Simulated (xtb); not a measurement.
# CH5BOS (SMILES CB(O)S) at GFN2-xTB

Aim: the vertical ionisation energy of CH5BOS at GFN2-xTB, from 2 runs. 

The results are computed with xtb 6.7.1.

### 1 The molecule

The species is CH5BOS (9 atoms), meant as a singlet with charge 0. As SMILES, `CB(O)S`. The coordinates come from a PBE0-D4/def2-TZVP relaxation. This is one conformer, not always the lowest.

Bond lengths: C1–B2 1.565 Å, B2–O3 1.359 Å, B2–S4 1.829 Å, C1–H5 1.094 Å, C1–H6 1.094 Å, C1–H7 1.091 Å, O3–H8 0.961 Å, S4–H9 1.341 Å. Some angles: C1–B2–O3 119.2°, C1–B2–S4 122.6°, O3–B2–S4 118.2°, B2–C1–H5 110.8°, B2–C1–H6 111.3°, B2–C1–H7 111.4°, B2–O3–H8 115.1°, B2–S4–H9 96.8°, H5–C1–H6 106.5°, H5–C1–H7 108.2°.

### 2 The charge distribution at GFN2-xTB

xtb.inp

```
$chrg 0
$spin 0
$cube
   step=0.35
$write
   density=true
$end
```

start.xyz

```xyz
9

C      0.22480     0.85640    -0.67090
B      0.09300    -0.47510     0.14020
O      0.88000    -1.53250    -0.19040
S     -1.08750    -0.67540     1.52310
H     -0.71650     1.10080    -1.17270
H      0.45440     1.70040    -0.01420
H      1.00740     0.78560    -1.42840
H      0.74840    -2.32080     0.34250
H     -1.60400     0.56060     1.47080
```

Command:

```sh
$ xtb --gfn 2 --input xtb.inp --sp -- start.xyz | tee run.log
```

The log of the run:

```text
* xtb version 6.7.1
[...]
          :  # basis functions                  27          :
[...]
          :  # electrons                        24          :
[...]
          :  Hamiltonian                  GFN2-xTB          :
[...]
          :  net charge                          0          :
          :  unpaired electrons                  0          :
[...]
   *** convergence criteria satisfied after 11 iterations ***
[...]
         ::                     SUMMARY                     ::
         :::::::::::::::::::::::::::::::::::::::::::::::::::::
         :: total energy             -13.295009734049 Eh    ::
         :: gradient norm              0.033013716856 Eh/a0 ::
         :: HOMO-LUMO gap              5.000189756450 eV    ::
         ::.................................................::
         :: SCC energy               -13.404361224545 Eh    ::
         :: -> isotropic ES            0.054532640103 Eh    ::
         :: -> anisotropic ES          0.002033001351 Eh    ::
         :: -> anisotropic XC          0.002854256949 Eh    ::
         :: -> dispersion             -0.004030363295 Eh    ::
         :: repulsion energy           0.109351490496 Eh    ::
         :: add. restraining           0.000000000000 Eh    ::
         :: total charge              -0.000000000000 e     ::
         :::::::::::::::::::::::::::::::::::::::::::::::::::::
[...]
        12        2.0000           -0.3866068             -10.5201 (HOMO)
        13                         -0.2028532              -5.5199 (LUMO)
[...]
     #   Z          covCN         q      C6AA      α(0)
     1   6 C        3.676    -0.196    24.630     7.111
     2   5 B        2.586     0.389    16.466     6.907
     3   8 O        1.596    -0.441    21.703     6.287
     4  16 S        1.826    -0.366   157.119    21.098
     5   1 H        0.924     0.048     2.351     2.398
     6   1 H        0.924     0.046     2.370     2.407
     7   1 H        0.924     0.051     2.305     2.374
     8   1 H        0.805     0.309     0.694     1.308
     9   1 H        0.922     0.161     1.320     1.797
[...]
     #   Z sym  total        # sym  WBO       # sym  WBO       # sym  WBO
 ---------------------------------------------------------------------------
     1   6 C    3.983 --     2 B    1.026     7 H    0.982     6 H    0.969
                             5 H    0.966
     2   5 B    3.389 --     3 O    1.252     4 S    1.059     1 C    1.026
     3   8 O    2.215 --     2 B    1.252     8 H    0.881
     4  16 S    2.101 --     2 B    1.059     9 H    0.959
     5   1 H    0.998 --     1 C    0.966
     6   1 H    0.998 --     1 C    0.969
     7   1 H    0.997 --     1 C    0.982
     8   1 H    0.904 --     3 O    0.881
     9   1 H    0.974 --     4 S    0.959
 ---------------------------------------------------------------------------
[...]
molecular dipole:
                 x           y           z       tot (Debye)
 q only:        0.026       0.216      -0.140
   full:        0.090       0.265      -0.238       0.934
molecular quadrupole (traceless):
[...]
          | TOTAL ENERGY              -13.295009734049 Eh   |
          | GRADIENT NORM               0.033013716856 Eh/α |
          | HOMO-LUMO GAP               5.000189756450 eV   |
           -------------------------------------------------
[...]
```

Standard error:

```text
normal termination of xtb
```

Run time: 0.6 s. Hardware: 1 thread of Intel Xeon Platinum 8259CL at 2.50GHz (Skylake/Cascade Lake), shared host.

Atomic charges (e):

| atom | Mulliken |
| --- | --- |
| C1 | -0.196 |
| B2 | +0.389 |
| O3 | -0.441 |
| S4 | -0.366 |
| H5 | +0.048 |
| H6 | +0.046 |
| H7 | +0.051 |
| H8 | +0.309 |
| H9 | +0.161 |

### 3 The doublet cation at the same level

detailed.inp

```
$cube
   step=0.4
$write
   density=true
   spin density=true
$end
```

geom.xyz

```xyz
9

C      0.224800     0.856400    -0.670900
B      0.093000    -0.475100     0.140200
O      0.880000    -1.532500    -0.190400
S     -1.087500    -0.675400     1.523100
H     -0.716500     1.100800    -1.172700
H      0.454400     1.700400    -0.014200
H      1.007400     0.785600    -1.428400
H      0.748400    -2.320800     0.342500
H     -1.604000     0.560600     1.470800
```

Command:

```sh
$ xtb --chrg 1 --uhf 1 --gfn 2 -I detailed.inp -P 1 -- geom.xyz > geom.out 2> xtb.err
```

The log of the run:

```text
* xtb version 6.7.1
[...]
          :  # basis functions                  27          :
[...]
          :  # electrons                        23          :
[...]
          :  Hamiltonian                  GFN2-xTB          :
[...]
          :  net charge                          1          :
          :  unpaired electrons                  1          :
[...]
   *** convergence criteria satisfied after 16 iterations ***
[...]
         ::                     SUMMARY                     ::
         :::::::::::::::::::::::::::::::::::::::::::::::::::::
         :: total energy             -12.776925273716 Eh    ::
         :: gradient norm              0.085286402353 Eh/a0 ::
         :: HOMO-LUMO gap              5.680726357872 eV    ::
         ::.................................................::
         :: SCC energy               -12.886276764212 Eh    ::
         :: -> isotropic ES            0.138127510006 Eh    ::
         :: -> anisotropic ES         -0.002647043286 Eh    ::
         :: -> anisotropic XC          0.003078158800 Eh    ::
         :: -> dispersion             -0.003450345825 Eh    ::
         :: repulsion energy           0.109351490496 Eh    ::
         :: add. restraining           0.000000000000 Eh    ::
         :: total charge               1.000000000000 e     ::
         :::::::::::::::::::::::::::::::::::::::::::::::::::::
[...]
        12        1.3248           -0.6375599             -17.3489 (HOMO)
        13                         -0.4287970             -11.6682 (LUMO)
[...]
     #   Z          covCN         q      C6AA      α(0)
     1   6 C        3.676    -0.202    24.746     7.128
     2   5 B        2.586     0.361    16.819     6.981
     3   8 O        1.596    -0.337    19.700     5.990
     4  16 S        1.826     0.203   133.034    19.413
     5   1 H        0.924     0.125     1.574     1.962
     6   1 H        0.924     0.122     1.601     1.979
     7   1 H        0.924     0.153     1.370     1.830
     8   1 H        0.805     0.359     0.568     1.183
     9   1 H        0.922     0.216     1.019     1.579
[...]
     #   Z sym  total        # sym  WBO       # sym  WBO       # sym  WBO
 ---------------------------------------------------------------------------
     1   6 C    3.826 --     2 B    0.999     6 H    0.933     5 H    0.927
                             7 H    0.908
     2   5 B    3.336 --     3 O    1.394     1 C    0.999     4 S    0.858
     3   8 O    2.328 --     2 B    1.394     8 H    0.843
     4  16 S    1.864 --     9 H    0.934     2 B    0.858
     5   1 H    0.979 --     1 C    0.927
     6   1 H    0.980 --     1 C    0.933
     7   1 H    0.933 --     1 C    0.908
     8   1 H    0.865 --     3 O    0.843
     9   1 H    0.951 --     4 S    0.934
 ---------------------------------------------------------------------------
[...]
molecular dipole:
                 x           y           z       tot (Debye)
 q only:       -0.921      -0.400       1.197
   full:       -1.022      -0.448       1.327       4.407
molecular quadrupole (traceless):
[...]
          | TOTAL ENERGY              -12.776925273716 Eh   |
          | GRADIENT NORM               0.085286402353 Eh/α |
          | HOMO-LUMO GAP               5.680726357872 eV   |
           -------------------------------------------------
[...]
```

Standard error:

```text
normal termination of xtb
```

Wall time 0.39 s (1 thread of Intel Xeon Platinum 8259CL at 2.50GHz (Skylake/Cascade Lake), shared host).

Atomic charges (e):

| atom | Mulliken |
| --- | --- |
| C1 | -0.202 |
| B2 | +0.361 |
| O3 | -0.337 |
| S4 | +0.203 |
| H5 | +0.125 |
| H6 | +0.122 |
| H7 | +0.153 |
| H8 | +0.359 |
| H9 | +0.216 |

### 4 Outcome

Level: GFN2-xTB.

| quantity | value |
| --- | --- |
| singlet CH5BOS: total energy | -13.29501 Eh |
| singlet CH5BOS: dipole moment | 0.93 D |
| singlet CH5BOS: HOMO energy | -10.52 eV |
| singlet CH5BOS: LUMO energy | -5.52 eV |
| singlet CH5BOS: HOMO–LUMO gap | 5.00 eV |
| singlet CH5BOS: dispersion energy | -10.58 kJ/mol |
| singlet CH5BOS: mean polarisability (D4 model) | 51.7 bohr³ |
| doublet cation: total energy | -12.77693 Eh |
| doublet cation: HOMO energy (partly filled) | -17.35 eV |
| doublet cation: LUMO energy | -11.67 eV |
| doublet cation: dispersion energy | -9.06 kJ/mol |
| doublet cation: mean polarisability (D4 model) | 48.0 bohr³ |
| vertical ionisation energy (to the doublet cation) | 14.098 eV |

What this shows: The vertical ionisation energy comes to 14.10 eV (325 kcal/mol). No empirical shift is applied, and without it xTB methods put this difference several eV too high.
